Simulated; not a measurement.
# Si(CCH)2H2 (C₄H₄Si): geometry optimisation

Aim: relax Si(CCH)2H2 (C₄H₄Si) at this level.

The runs use an electronic-structure code; RKS PBE-D4/def2-SVP.

1 further run of the same task is left out (set aside as unsound or not needed).

## 1. Where the work starts

9 atoms, charge 0, spin multiplicity 1.

Atoms are counted from 1 here; the program's logs count them from 0.

Bond lengths: Si1–C2 1.837 Å, Si1–C5 1.837 Å, Si1–H8 1.501 Å, Si1–H9 1.501 Å, C2–C3 1.228 Å, C3–H4 1.083 Å, C5–C6 1.228 Å, C6–H7 1.083 Å. Angles: C2–Si1–C5 110.1°, C2–Si1–H8 109.3°, C2–Si1–H9 109.3°, C5–Si1–H8 109.3°, C5–Si1–H9 109.3°, H8–Si1–H9 109.4°, Si1–C2–C3 179.5°, C2–C3–H4 179.6°, Si1–C5–C6 179.3°, C5–C6–H7 179.5°.

Geometry (Å):

```tsv
atom	x (Å)	y (Å)	z (Å)
Si1	-0.7891	-0.0047	-0.5363
C2	-0.7658	-0.0259	1.3007
C3	-0.7619	-0.0409	2.5288
H4	-0.7504	-0.0529	3.6114
C5	0.9280	0.0277	-1.1892
C6	2.0707	0.0483	-1.6392
H7	3.0814	0.0669	-2.0270
H8	-1.5242	1.2156	-1.0102
H9	-1.4888	-1.2342	-1.0390
```

## 2. Relaxation

input.yaml

```yaml
crystal:
  periodic: [false, false, false]
  atoms:
    - { symbol: Si, position_ang: [-0.78905, -0.004667, -0.53634] }
    - { symbol: C, position_ang: [-0.765823, -0.025906, 1.300666] }
    - { symbol: C, position_ang: [-0.761872, -0.040901, 2.52882] }
    - { symbol: H, position_ang: [-0.750351, -0.052896, 3.611386] }
    - { symbol: C, position_ang: [0.928013, 0.027712, -1.189198] }
    - { symbol: C, position_ang: [2.070687, 0.048321, -1.639174] }
    - { symbol: H, position_ang: [3.081382, 0.066949, -2.026954] }
    - { symbol: H, position_ang: [-1.524221, 1.215582, -1.010182] }
    - { symbol: H, position_ang: [-1.488774, -1.234183, -1.039023] }
basis:
  gaussian: { orbitals: def2-SVP }
hamiltonian:
  xc: pbe
  dispersion: d4
output:
  forces: true
relax:
  f_tol: 0.003
  max_steps: 120
```

Started as:

```bash
$ dft run input.yaml --threads 1 --pin off --max-ram 2560MiB --backend cpu --events-out ev --progress --plain --runs-dir out
```

The program printed, shortened:

```text
Warning: RAYON_NUM_THREADS=1 ignored (pool sized by the plan → 1); use --threads N
[...]
Functional definition: PBE
[...]
1060 factors; their error is unknown
[...]
mean field -12071.69985559 eV, -443.6267872010 hartree, gradient 3.0e-5 eV, S^2 0.000000; 0 other end points of the search recorded, 0 dependent functions left out
[...]
reference -12071.69989152 eV, -443.6267885212 hartree; 21, 21 occupied and 73, 73 virtual orbitals, 1060 factors
relax step   1: F+E_penalty+E_count = -12071.88419392 eV  Δ(F+E_penalty+E_count) = +0.000e0 eV  max|allowed force component| = 2.108e-2 eV/Å  Δτ_max = 0.0000 Å  (27 SCF iters, accepted)
[...]
relax step   5: F+E_penalty+E_count = -12071.88428432 eV  Δ(F+E_penalty+E_count) = -6.128e-6 eV  max|allowed force component| = 4.858e-3 eV/Å  Δτ_max = 0.0014 Å  (19 SCF iters, accepted)
[...]
relax step   6: F+E_penalty+E_count = -12071.88428491 eV  Δ(F+E_penalty+E_count) = -5.927e-7 eV  max|allowed force component| = 8.379e-5 eV/Å  Δτ_max = 0.0003 Å  (18 SCF iters, accepted)
1060 factors; their error is unknown
mean field -12071.69991299 eV, -443.6267893102 hartree, gradient 2.2e-5 eV, S^2 0.000000; 1 other end points of the search recorded, 0 dependent functions left out
[...]
reference -12071.69994890 eV, -443.6267906299 hartree; 21, 21 occupied and 73, 73 virtual orbitals, 1060 factors
Total energy: -12071.88432082 eV, -443.6335661730 hartree
Atom 0 at    -0.790125    -0.004849    -0.537152 Å, force    -0.000028    -0.000000    -0.000019 eV/Å
Atom 1 at    -0.766264    -0.026084     1.299763 Å, force    -0.000061    -0.000016     0.000058 eV/Å
Atom 2 at    -0.757811    -0.040407     2.527848 Å, force     0.000016     0.000009    -0.000034 eV/Å
Atom 3 at    -0.749299    -0.053015     3.610307 Å, force     0.000025     0.000004    -0.000015 eV/Å
Atom 4 at     0.926567     0.027094    -1.190778 Å, force     0.000031    -0.000007    -0.000084 eV/Å
Atom 5 at     2.071516     0.048481    -1.634744 Å, force    -0.000025     0.000005     0.000031 eV/Å
Atom 6 at     3.081086     0.067327    -2.025078 Å, force    -0.000001     0.000001     0.000028 eV/Å
Atom 7 at    -1.525158     1.215603    -1.010703 Å, force     0.000024    -0.000034     0.000021 eV/Å
Atom 8 at    -1.490522    -1.234139    -1.039463 Å, force     0.000019     0.000038     0.000014 eV/Å
Dipole moment:     0.104024     0.000634     0.070719 e Å
```

Wall time 16 s (1 thread of Arm Neoverse V2, shared host); peak memory 0.12 GiB.

Relaxation path:

```tsv
step	energy from step 1 (eV)	largest force component (eV/Å)
1	0.0000	0.0211
2	0.0000	0.0177
3	-0.0001	0.0171
4	-0.0001	0.0076
5	-0.0001	0.0049
6	-0.0001	0.0001
```

Close pairs (by a distance rule), those that changed most:

```tsv
bond	before (Å)	after (Å)	change (Å)
C3–H4	1.083	1.083	-0.000
C6–H7	1.083	1.083	-0.000
Si1–C2	1.837	1.837	-0.000
Si1–C5	1.837	1.837	-0.000
C5–C6	1.228	1.228	-0.000
C2–C3	1.228	1.228	-0.000
Si1–H8	1.501	1.501	+0.000
Si1–H9	1.501	1.501	+0.000
```

## 3. Outcome

| quantity | value |
| --- | --- |
| energy gained | 0.0001 eV |
| root mean square move | 0.003 Å |
| dipole moment | 0.60 D |

**Reading.** Bond lengths: Si1–C2 1.837 Å, Si1–C5 1.837 Å, Si1–H8 1.501 Å, Si1–H9 1.501 Å, C2–C3 1.228 Å, C3–H4 1.083 Å, C5–C6 1.228 Å, C6–H7 1.083 Å. Angles: C2–Si1–C5 110.1°, C2–Si1–H8 109.3°, C2–Si1–H9 109.3°, C5–Si1–H8 109.3°, C5–Si1–H9 109.3°, H8–Si1–H9 109.4°, Si1–C2–C3 179.7°, C2–C3–H4 179.9°, Si1–C5–C6 179.6°, C5–C6–H7 179.9°. No frequencies were computed here.
